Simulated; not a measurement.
# NaFe2O4: one candidate of a structure search, part 3 of 3

The task: take a trial cell of NaFe2O4 to zero force and stress.

DFT PBE, scalar-relativistic, plane waves, PAW. Earlier steps stand in the parts before.

### 4 Final relaxation

The end of the coarse run is made exact in the group found at a tolerance of 0.06 Å and reduced to its primitive cell.

input.yaml

```yaml
crystal:
  lattice:
    - [5.2176641682, 0.0, 0.0]
    - [-2.6088320841, 4.5186297181, 0.0]
    - [0.0, 0.0, 4.8335026446]
  atoms:
    - { symbol: Na, position: [0.0, 0.0, 0.0] }
    - { symbol: Fe, position: [0.3333333333, 0.6666666667, 0.0], spin: 2.49 }
    - { symbol: Fe, position: [0.6666666667, 0.3333333333, 0.0], spin: 2.49 }
    - { symbol: O, position: [0.3333333333, 0.6666666667, 0.639708375] }
    - { symbol: O, position: [0.6666666667, 0.3333333333, 0.639708375] }
    - { symbol: O, position: [0.6666666667, 0.3333333333, 0.360291625] }
    - { symbol: O, position: [0.3333333333, 0.6666666667, 0.360291625] }
basis:
  ecutwfc: 420
kpoints:
  mp_grid: { grid: [12, 12, 8] }
hamiltonian:
  xc: pbe
scf:
  occupations: { method: gaussian, width: 0.1 }
output:
  forces: true
  stress: true
  eigenvalues: true
  populations: true
  write_density: true
  write_potential: true
  elf: true
  volumetric_format: npy
magnetization:
  spin_polarized: true
relax:
  adjacent_minimum: "off"
  f_tol: 0.01
  max_steps: 80
  cell: { stress_tol: 0.05 }
```

Started as:

```bash
$ dft run input.yaml --threads 1 --pin off --max-ram 2560MiB --backend cpu --events-out ev --progress --plain --runs-dir out
```

The log of the run:

```text
Warning: RAYON_NUM_THREADS=1 ignored (pool sized by the plan → 1); use --threads N
Engine: dft, x86_64-unknown-linux-gnu
Pseudopotentials: kind: paw
Pseudopotential: Na, paw, valence charge 9, recommended cutoff 420 eV (normal), Na.paw
Pseudopotential: Fe, paw, valence charge 16, recommended cutoff 420 eV (normal), Fe.paw
Pseudopotential: O, paw, valence charge 6, recommended cutoff 420 eV (normal), O.paw
Functional definition: PBE
  parameter kappa = 0.804
  parameter beta = 0.06672455060314922
  exchange = pbe_x(kappa = kappa, mu = beta*pi^2/3)
  correlation = pbe_c(beta = beta)
Crystal: 7 atoms, lattice volume = 113.958 Å³
Basis set: ecut = 420 eV, 2255 PW (Γ), exchange–correlation on 72×72×72 points (8 copies of the dense FFT grid, shifted against one another)
Bands: 42, of which v1, the nominal top of the filled ones, is band 33 counted from 1 (32 counted from 0)
Symmetry: 24 space group operations
Space group: P6/mmm (ITA 191), of the structure as read, at distance tolerance 4.8e-5 Å
Magnetic group: BNS 191.233 (UNI 1463), of the structure as read, at distance tolerance 4.8e-5 Å
k-points: 95 of 1152
Non-local potential: Na, projectors of the file, l = 0: 3, l = 1: 2, l = 2: 1
Non-local potential: Fe, projectors of the file, l = 0: 3, l = 1: 2, l = 2: 3, l = 3: 1
Non-local potential: O, projectors of the file, l = 0: 2, l = 1: 2, l = 2: 1
PAW form: soft (Blöchl's): semilocal exchange-correlation on the pseudo side does not see the compensation charge
PAW one-centre angular grid: Na, 110 points (default); XC on 64 Gauss nodes
PAW one-centre angular grid: Fe, 590 points (default); XC on 64 Gauss nodes
PAW one-centre angular grid: O, 110 points (default); XC on 64 Gauss nodes
Initial density: superposition of atomic densities (chi_scale 0.1, normalization cell, long waves kept (reshape's long-wave potential 0.14 eV rms))
Starting moments: Σ|m| = 4.98 μB on 2 of 7 sites
Initial wavefunctions: pseudopotential atomic-orbital guess
Functional: x = pbe(κ = 0.804, μ = 0.2195149727645171), c = pbe(β = 0.06672455060314922)
SCF iter   1: F=—  HF=-12715.014317 eV  |F-HF|=—  |Δ(HF+E_count)|=         —  Δρ=1.60e-1 (↑1.33e-1 ↓1.60e-1)  dr2=1.46e2  dr2_m=7.57e-1  M=2.835 μB ∫|m|=3.977 μB  β_m=0.30  ethr=3.10e-3  ⟨swp⟩=6.1  Hψ=31429  notcnv=0
Mixer restart at iter 1: flushing history
preconditioner: auto → Kerker (q_TF=auto, 2.485 Å⁻¹)  [metal: Δε(μ)=0.005 eV  Ē_g=9.115 eV  σ=0.100 eV  W_gap=0.03  n_scr=26 (ndim 8)  ℏωp=22.3 eV  f_vac=0.146  D(μ)=5.64/eV (n_scr^D=58)]
spin=Collinear: Kerker preconditioning applied to the charge; magnetization (m = ρ↑ − ρ↓) channel mixes plain (no charge-response kernel on spin).
SCF iter   2: F=—  HF=-12710.715797 eV  |F-HF|=—  |Δ(HF+E_count)|=    4.30e0  Δρ=5.05e-2 (↑4.31e-2 ↓5.05e-2)  dr2=1.93e1  dr2_m=9.40e-2  M=3.597 μB ∫|m|=4.351 μB  β_m=0.34  ethr=3.10e-3  ⟨swp⟩=4.0  Hψ=21140  notcnv=0  defer=497
SCF iter   3: F=—  HF=-12708.426878 eV  |F-HF|=—  |Δ(HF+E_count)|=    2.29e0  Δρ=3.15e-2 (↑2.90e-2 ↓3.15e-2)  dr2=7.54e0  dr2_m=3.42e-2  M=3.914 μB ∫|m|=4.429 μB  β_m=0.50  ethr=3.10e-3  ⟨swp⟩=3.1  Hψ=14601  notcnv=0  defer=457
SCF iter   4: F=—  HF=-12706.545574 eV  |F-HF|=—  |Δ(HF+E_count)|=    1.88e0  Δρ=1.67e-2 (↑1.44e-2 ↓1.67e-2)  dr2=1.32e0  dr2_m=2.52e-2  M=4.282 μB ∫|m|=4.699 μB  β_m=0.57  ethr=3.10e-3  ⟨swp⟩=3.3  Hψ=15568  notcnv=0  defer=437
SCF iter   5: F=—  HF=-12706.289093 eV  |F-HF|=—  |Δ(HF+E_count)|=   2.56e-1  Δρ=1.40e-2 (↑8.09e-3 ↓1.40e-2)  dr2=4.28e-1  dr2_m=5.77e-2  M=4.603 μB ∫|m|=4.975 μB  β_m=0.79  ethr=2.04e-3  ⟨swp⟩=2.6  Hψ=13046  notcnv=0  defer=444
SCF iter   6: F=—  HF=-12706.414096 eV  |F-HF|=—  |Δ(HF+E_count)|=   1.25e-1  Δρ=1.01e-2 (↑1.01e-2 ↓4.87e-3)  dr2=6.11e-2  dr2_m=4.78e-2  M=5.099 μB ∫|m|=5.449 μB  β_m=0.89  ethr=6.58e-4  ⟨swp⟩=2.9  Hψ=13092  notcnv=0  defer=444
SCF iter   7: F=—  HF=-12706.488847 eV  |F-HF|=—  |Δ(HF+E_count)|=         —  Δρ=7.11e-3 (↑7.11e-3 ↓3.77e-3)  dr2=2.37e-2  dr2_m=2.57e-2  M=5.541 μB ∫|m|=5.916 μB  β_m=0.89  ethr=9.40e-5  ⟨swp⟩=2.3  Hψ=16124  notcnv=0  defer=436
Mixer restart at iter 7: flushing history
SCF iter   8: F=—  HF=-12706.490411 eV  |F-HF|=—  |Δ(HF+E_count)|=   1.56e-3  Δρ=4.37e-3 (↑2.38e-3 ↓4.37e-3)  dr2=3.64e-2  dr2_m=1.67e-3  M=5.577 μB ∫|m|=5.972 μB  β_m=0.85  ethr=3.65e-5  ⟨swp⟩=2.0  Hψ=15497  notcnv=0  defer=438
SCF iter   9: F=—  HF=-12706.491221 eV  |F-HF|=—  |Δ(HF+E_count)|=   8.10e-4  Δρ=3.72e-3 (↑3.72e-3 ↓1.40e-3)  dr2=1.68e-2  dr2_m=2.03e-3  M=5.593 μB ∫|m|=5.989 μB  β_m=0.74  ethr=3.65e-5  ⟨swp⟩=2.0  Hψ=15522  notcnv=0  defer=438
SCF iter  10: F=—  HF=-12706.488809 eV  |F-HF|=—  |Δ(HF+E_count)|=   2.41e-3  Δρ=6.86e-4 (↑6.86e-4 ↓4.16e-4)  dr2=1.05e-3  dr2_m=8.96e-5  M=5.594 μB ∫|m|=5.998 μB  β_m=0.74  ethr=2.59e-5  ⟨swp⟩=2.3  Hψ=14377  notcnv=0  defer=452
SCF iter  11: F=—  HF=-12706.489740 eV  |F-HF|=—  |Δ(HF+E_count)|=   9.31e-4  Δρ=4.22e-4 (↑1.99e-4 ↓4.22e-4)  dr2=4.03e-4  dr2_m=4.10e-5  M=5.587 μB ∫|m|=5.994 μB  β_m=0.87  ethr=1.62e-6  ⟨swp⟩=2.0  Hψ=12543  notcnv=0  defer=459
SCF iter  12: F=—  HF=-12706.490524 eV  |F-HF|=—  |Δ(HF+E_count)|=   7.84e-4  Δρ=1.49e-4 (↑1.49e-4 ↓8.80e-5)  dr2=1.36e-4  dr2_m=4.21e-6  M=5.576 μB ∫|m|=5.984 μB  β_m=0.93  ethr=6.20e-7  ⟨swp⟩=2.0  Hψ=11416  notcnv=0  defer=462
SCF iter  13: F=—  HF=-12706.490799 eV  |F-HF|=—  |Δ(HF+E_count)|=   2.74e-4  Δρ=1.44e-4 (↑6.27e-5 ↓1.44e-4)  dr2=5.07e-5  dr2_m=3.36e-6  M=5.577 μB ∫|m|=5.985 μB  β_m=0.97  ethr=2.10e-7  ⟨swp⟩=2.0  Hψ=10886  notcnv=0  defer=462
SCF iter  14: F=—  HF=-12706.490440 eV  |F-HF|=—  |Δ(HF+E_count)|=   3.58e-4  Δρ=4.23e-5 (↑2.46e-5 ↓4.23e-5)  dr2=7.66e-6  dr2_m=1.48e-7  M=5.577 μB ∫|m|=5.986 μB  β_m=0.98  ethr=7.79e-8  ⟨swp⟩=2.0  Hψ=11222  notcnv=0  defer=462
SCF iter  15: F=—  HF=-12706.490440 eV  |F-HF|=—  |Δ(HF+E_count)|=   8.08e-8  Δρ=4.28e-5 (↑2.15e-5 ↓4.28e-5)  dr2=4.24e-6  dr2_m=2.73e-7  M=5.578 μB ∫|m|=5.986 μB  β_m=0.99  ethr=1.18e-8  ⟨swp⟩=2.0  Hψ=11098  notcnv=0  defer=462
SCF iter  16: F=—  HF=-12706.490440 eV  |F-HF|=—  |Δ(HF+E_count)|=   1.83e-7  Δρ=1.47e-5 (↑1.47e-5 ↓6.15e-6)  dr2=1.55e-7  dr2_m=9.30e-8  M=5.578 μB ∫|m|=5.986 μB  β_m=0.97  ethr=6.52e-9  ⟨swp⟩=2.0  Hψ=10833  notcnv=0  defer=462
SCF iter  17: F=—  HF=-12706.490440 eV  |F-HF|=—  |Δ(HF+E_count)|=   6.65e-8  Δρ=8.53e-6 (↑4.67e-6 ↓8.53e-6)  dr2=1.26e-7  dr2_m=3.09e-8  M=5.578 μB ∫|m|=5.986 μB  β_m=0.98  ethr=2.39e-10  ⟨swp⟩=2.0  Hψ=11777  notcnv=0  defer=462
SCF iter  18: F=-12706.490440 eV  HF=-12706.490440 eV  |F-HF|=4.93e-9  |Δ(HF+E_count)|=   1.10e-8  Δρ=1.47e-6 (↑9.49e-7 ↓1.47e-6)  dr2=9.72e-9  dr2_m=5.25e-10  M=5.578 μB ∫|m|=5.986 μB  ethr=1.54e-10  ⟨swp⟩=13.2  Hψ=51060  notcnv=0
SCF 1 converged in 18 iterations: F = -12706.490440 eV  dr2 = 9.72e-9
relax step   1: F+E_penalty+E_count = -12706.49044025 eV  Δ(F+E_penalty+E_count) = +0.000e0 eV  max|allowed force component| = 1.674e-1 eV/Å  Δτ_max = 0.0000 Å  P = -0.206 GPa  Ω = 113.958 Å³  (18 SCF iters, dr2 threshold 1.00e-7 eV, accepted)
[... from here on, the SCF cycles and remarks between the steps are left out ...]
relax step   2: F+E_penalty+E_count = -12706.49309275 eV  Δ(F+E_penalty+E_count) = -2.653e-3 eV  max|allowed force component| = 1.306e-1 eV/Å  Δτ_max = 0.0009 Å  P = -0.063 GPa  Ω = 113.389 Å³  energy of the carried Pulay correction = +1.758e-3 eV  (8 SCF iters, dr2 threshold 7.00e-7 eV, accepted)
relax step   3: F+E_penalty+E_count = -12706.49444813 eV  Δ(F+E_penalty+E_count) = -1.355e-3 eV  max|allowed force component| = 7.322e-3 eV/Å  Δτ_max = 0.0024 Å  P = +0.049 GPa  Ω = 113.171 Å³  energy of the carried Pulay correction = +2.432e-3 eV  (10 SCF iters, dr2 threshold 7.00e-7 eV, accepted)
relax step   4: F+E_penalty+E_count = -12706.49431905 eV  Δ(F+E_penalty+E_count) = +1.291e-4 eV  max|allowed force component| = 6.109e-4 eV/Å  Δτ_max = 0.0001 Å  P = +0.003 GPa  Ω = 113.217 Å³  energy of the carried Pulay correction = +2.288e-3 eV  (8 SCF iters, dr2 threshold 4.05e-8 eV, accepted)
relax step   5: F+E_penalty+E_count = -12706.49186011 eV  Δ(F+E_penalty+E_count) = +2.459e-3 eV  max|allowed force component| = 2.769e-4 eV/Å  Δτ_max = 0.0000 Å  P = -0.032 GPa  Ω = 113.217 Å³  stress off target by 1.37e-1 GPa  SCF on the basis re-selected at this cell (its energy is not comparable with the rows above)  (9 SCF iters)
relax step   6: F+E_penalty+E_count = -12706.49168767 eV  Δ(F+E_penalty+E_count) = +1.724e-4 eV  max|allowed force component| = 3.669e-4 eV/Å  Δτ_max = 0.0000 Å  P = +0.001 GPa  Ω = 113.261 Å³  energy of the carried Pulay correction = -1.920e-4 eV  (8 SCF iters, dr2 threshold 4.72e-8 eV, accepted)
relax step   7: F+E_penalty+E_count = -12706.49189688 eV  Δ(F+E_penalty+E_count) = -2.092e-4 eV  max|allowed force component| = 3.034e-4 eV/Å  Δτ_max = 0.0000 Å  P = +0.003 GPa  Ω = 113.261 Å³  stress off target by 3.71e-3 GPa  SCF on the basis re-selected at this cell (its energy is not comparable with the rows above)  (7 SCF iters)
basis re-selected at this cell: Δ(F+E_penalty+E_count) = -2.092e-4 eV, ΔP = +0.002 GPa vs the last step (what re-selecting the basis moved, of the pressure what is left beyond the Pulay correction that the steps carried, after the strain that the cell walked since its last selection, with what the two solves' SCF thresholds leave and, on support functions, any second-order correction that the steps lacked; it is no measure of the basis error at this ecutwfc). This SCF's stress stands 3.71e-3 GPa from its target on what of the cell is left free (relax.cell.stress_tol is 5.00e-2 GPa) and its largest allowed force component is 3.03e-4 eV/Å (relax.f_tol is 1.00e-2 eV/Å): within both
SCF converged after 7 iterations
Magnetization: 5.5734 μB (35.2867 up, 29.7133 down)
Absolute magnetization: 5.9934 μB (∫|ρ↑−ρ↓|, with the PAW one-centre terms)
Spin contamination: 0.1875 ħ² per cell (⟨S²⟩ above its minimum at these occupations)
Per-site moments (μB) at R_I (Å): [(-0.0448643025440233, 1.2392820668610514), (2.266837847289554, 0.7192058840253855), (2.2668378472895534, 0.7192058840253855), (0.08466981194683783, 0.5539116349242439), (0.08466981194683783, 0.5539116349242439), (0.08466981194683813, 0.5539116349242439), (0.08466981194683808, 0.5539116349242439)]
Free energy (F): -12706.491897 eV
Harris-Foulkes:  -12706.491897 eV  (|F-HF|=3.27e-11)
Internal energy: -12706.460143 eV  (E = F + TS)
E sigma→0 (E₀):  -12706.476020 eV
Entropy (-TS):   -0.031754 eV (-4.536 meV/atom)
Fermi energy:    5.397167 eV
--- Per-component energies (eV) ---
  E_band       = -1192.559191
  E_kinetic    = 1505.039535
  E_local      = -10275.500428  (includes V_loc(G=0)·N_el)
  E_nonlocal   = 759.580683
  E_hartree    = 4159.718438
  E_xc         = -558.057293
  E_vxc        = -714.380819  (∫ρ·V_xc dr)
  E_paw        = -3632.269259  (= ΣΔE_a)
  E_vpaw       = -786.745831  (= ΣTr[D̂ρ^β])
  E_aug_tail   = 0.011063  (compensation charges beyond the density's cutoff)
  E_ewald      = -4664.982883
  E_smearing   = -0.031754  (= −TS)
  E_closure    = 0.000000  (closes the sum)
  Σ components = -12706.491897   (vs F -12706.491897, Δ=0.00e0)
--- Forces (eV/Å), atoms counted from 1 ---
  atom   1  Na    -0.00000000    -0.00000000     0.00000000
  atom   2  Fe    -0.00000000     0.00000000     0.00000000
  atom   3  Fe    -0.00000000    -0.00000000     0.00000000
  atom   4  O      0.00000000     0.00000000     0.00030335
  atom   5  O      0.00000000    -0.00000000     0.00030335
  atom   6  O      0.00000000    -0.00000000    -0.00030335
  atom   7  O      0.00000000     0.00000000    -0.00030335
  max |Σ_I F_I| component: 4.63e-18 eV/Å
--- Stress (GPa, compression-positive) ---
        0.003712       0.000000       0.000000
        0.000000       0.003712       0.000000
        0.000000       0.000000       0.000100
  P = ⅓ Tr σ = 0.0025 GPa (0.025 kbar)
--- Band table (eV; the first three rows and the last of 190) ---
  k-point 0 ↑: bands = ["-83.4157", "-83.4127", "-49.9727", "-49.9689", "-49.2648", "-49.2648", "-49.2445", "-49.2445", "-47.2663", "-19.2526", "-19.1929", "-19.1828", "-19.1828", "-19.0062", "-11.0599", "-10.7346", "-5.3925", "-5.1260", "-1.6493", "-1.6493", "-0.7341", "-0.7341", "0.8494", "0.8494", "1.4419", "1.4419", "1.5283", "3.0126", "3.0126", "3.0518", "3.0518", "5.0883", "5.3739", "5.3739", "5.6457", "5.6457", "7.9843", "9.7390", "9.7390", "10.0091", "10.6700", "10.8996"]
[... 3 lines left out ...]
--- Relaxed structure (5 steps of the walk, 5 accepted, 2 SCFs on fresh bases) ---
  F+E_penalty+E_count = -12706.49189688 eV   max|allowed force component| = 3.034e-4 eV/Å   (the final SCF, on the basis selected at the relaxed cell)
  cell:  # Å, volume = 113.2609 Å³
    - [5.203635162938936, -1.1054363049865793e-33, 0.0]
    - [-2.601817581469468, 4.506480243131096, 0.0]
    - [0.0, 0.0, 4.8298749163030665]
  atoms:
    - { symbol: Na, position: [7.758971536925712e-35, 2.1374420999942803e-35, -3.6750762867246165e-20] }
    - { symbol: Fe, position: [0.33333333333333326, 0.6666666666666665, -3.6750762867246165e-20] }
    - { symbol: Fe, position: [0.6666666666666666, 0.33333333333333326, -3.6750762867246165e-20] }
    - { symbol: O, position: [0.33333333333333326, 0.6666666666666665, 0.6390114762736615] }
    - { symbol: O, position: [0.6666666666666666, 0.33333333333333326, 0.6390114762736615] }
    - { symbol: O, position: [0.6666666666666666, 0.33333333333333326, 0.36098852372633844] }
    - { symbol: O, position: [0.33333333333333326, 0.6666666666666665, 0.36098852372633844] }
--- Löwdin populations: 7 sites ---
  site symbol       q [e]    m [muB]
     0     Na      8.4417    -0.0850
     1     Fe     15.4778     2.5623
     2     Fe     15.4778     2.5623
     3      O      6.3017     0.1410
     4      O      6.3017     0.1410
     5      O      6.3017     0.1410
     6      O      6.3017     0.1410
  spilling = 0.006093 (of n_electrons = 65.000000)
```

Run time: 10 min. Hardware: 1 thread of Intel Xeon Platinum 8259CL at 2.50GHz (Skylake/Cascade Lake), shared host; peak memory 0.93 GiB.

Step by step:

| step | energy from step 1 (eV/cell) | largest force component (eV/Å) | pressure (GPa) | volume (Å³) |
| --- | --- | --- | --- | --- |
| 1 | 0.0000 | 0.1674 | -0.21 | 113.96 |
| 2 | -0.0027 | 0.1306 | -0.06 | 113.39 |
| 3 | -0.0040 | 0.0073 | 0.05 | 113.17 |
| 4 | -0.0039 | 0.0006 | 0.00 | 113.22 |
| 5 | -0.0014 | 0.0003 | -0.03 | 113.22 |
| 6 | -0.0012 | 0.0004 | 0.00 | 113.26 |
| 7 | -0.0015 | 0.0003 | 0.00 | 113.26 |

Step 1 is the start. Steps 5, 7 each repeat the geometry before them on a plane-wave basis chosen anew, so the energy can jump there without any move.

|  | before | after | change |
| --- | --- | --- | --- |
| a (Å) | 5.218 | 5.204 | -0.3 % |
| b (Å) | 5.218 | 5.204 | -0.3 % |
| c (Å) | 4.834 | 4.830 | -0.1 % |
| volume (Å³/atom) | 16.28 | 16.18 | -0.6 % |
| shortest distance (Å) | 1.351 | 1.343 | -0.6 % |
| space group (0.01 Å) | P6/mmm | P6/mmm | same |

Forces and stress were held to the start's 24 operations: a distortion of lower symmetry was not tested.

Site by site:

```
atom  moment in the atom's sphere (μB)  Löwdin electrons
 Na1                             -0.04              8.44
 Fe2                              2.27             15.48
 Fe3                              2.27             15.48
  O4                              0.08              6.30
  O5                              0.08              6.30
  O6                              0.08              6.30
  O7                              0.08              6.30
```

The Löwdin counts miss 0.40 of the 65 electrons, which the atomic orbitals do not span, so they are no charges.

Density in a lattice plane of the grid's cell (edges 5.20 and 4.83 Å, at 0.333 of the third edge), which holds Fe and O.

Values in e/Å³, 12 rows by 12 columns:
```
 0.08  0.08  0.08  0.07  0.08  0.13  0.47  4.57 12.49  4.54  0.46  0.13
 0.05  0.05  0.05  0.05  0.05  0.09  0.22  0.67  1.34  0.67  0.22  0.09
 0.04  0.04  0.04  0.04  0.04  0.08  0.32  1.38  2.54  1.37  0.32  0.08
 0.03  0.03  0.03  0.03  0.03  0.08  0.54  3.84  6.95  3.82  0.53  0.08
 0.02  0.02  0.02  0.02  0.02  0.06  0.42  2.81  4.99  2.80  0.42  0.06
 0.01  0.02  0.02  0.02  0.01  0.05  0.26  1.29  2.66  1.29  0.26  0.05
 0.02  0.02  0.02  0.02  0.02  0.06  0.42  2.81  4.99  2.80  0.42  0.06
 0.03  0.03  0.03  0.03  0.03  0.08  0.54  3.84  6.95  3.82  0.53  0.08
 0.04  0.04  0.04  0.04  0.04  0.08  0.32  1.38  2.54  1.37  0.32  0.08
 0.05  0.05  0.05  0.05  0.05  0.09  0.22  0.67  1.34  0.67  0.22  0.09
 0.08  0.08  0.08  0.07  0.08  0.13  0.47  4.57 12.49  4.54  0.46  0.13
 0.09  0.09  0.09  0.09  0.09  0.16  0.88 11.66 35.68 11.58  0.87  0.16
```
Columns run along the first of these edges and rows up along the second, over one cell in 12 and 12 even steps from the bottom left corner. Atoms in the plane (fractional): Fe at (0.67, 1.00), O at (0.67, 0.64), O at (0.67, 0.36).

ELF in the same plane.

Ten even steps from '0' (0.00) to '9' (0.88):
```
332222233322236898632223
222222222221123555321122
111111111111111121111111
001111100012355555553210
000111000014799878997410
000111000025899646998520
000000000014798525897410
000000000002467656764200
000000000000235787532000
000000000002467656764200
000000000014798525897410
000111000025899646998520
000111000014799878997410
001111100012355555553210
111111111111111121111111
222222222221123555321122
332222233322236898632223
333222333332347999743233
```
Columns run along the first of these edges and rows up along the second, over one cell in 24 and 18 even steps from the bottom left corner. Atoms in the plane (fractional): Fe at (0.67, 1.00), O at (0.67, 0.64), O at (0.67, 0.36).

Both are smooth fields of the valence electrons: close to the nuclei they are not physical.

Spin density (up less down) in a lattice plane of the grid's cell (edges 5.20 and 4.83 Å, at 0.333 of the third edge), which holds Fe and O.

Ten even steps from '0' (-0.02 e/Å³) to '9' (6.83 e/Å³):
```
000000000000002454200000
000000000000000111000000
000000000000000000000000
000000000000000000000000
000000000000000000000000
000000000000000000000000
000000000000000000000000
000000000000000000000000
000000000000000000000000
000000000000000000000000
000000000000000000000000
000000000000000000000000
000000000000000000000000
000000000000000000000000
000000000000000000000000
000000000000000111000000
000000000000002454200000
000000000000002696200000
```
Columns run along the first of these edges and rows up along the second, over one cell in 24 and 18 even steps from the bottom left corner. Atoms in the plane (fractional): Fe at (0.67, 1.00), O at (0.67, 0.64), O at (0.67, 0.36).

The highest ELF values outside the cores: 0.88 beside O, off the lines to its neighbours, 0.6 Å from O; 0.71 in the shell around O, 0.6 Å from O.

### 5 Results

This closing draws on all 3 parts. Changes of volume or cell count from the first structure of part 1.

| quantity | value |
| --- | --- |
| symmetry at the end (tolerance 0.05 Å) | space group P6/mmm (No. 191) |
| conventional cell | a = 5.204 Å, b = 5.204 Å, c = 4.830 Å, α = 90.00°, β = 90.00°, γ = 120.00° |
| volume | 16.18 Å³/atom |
| energy over the elements (uncorrected; H, N, O, F and Cl as molecules) | +0.11 eV/atom |
| gap on the mesh | none (metal) |
| total moment | 5.57 μB/cell |

The space group P6/mmm (No. 191) is kept, and the volume per atom grows by 38.1 % from the first guess. The formation energy is positive, so the separate elements lie lower. No finished test with a distortion of lower symmetry is shown, so the end may be a saddle point. Other magnetic orders were not searched.
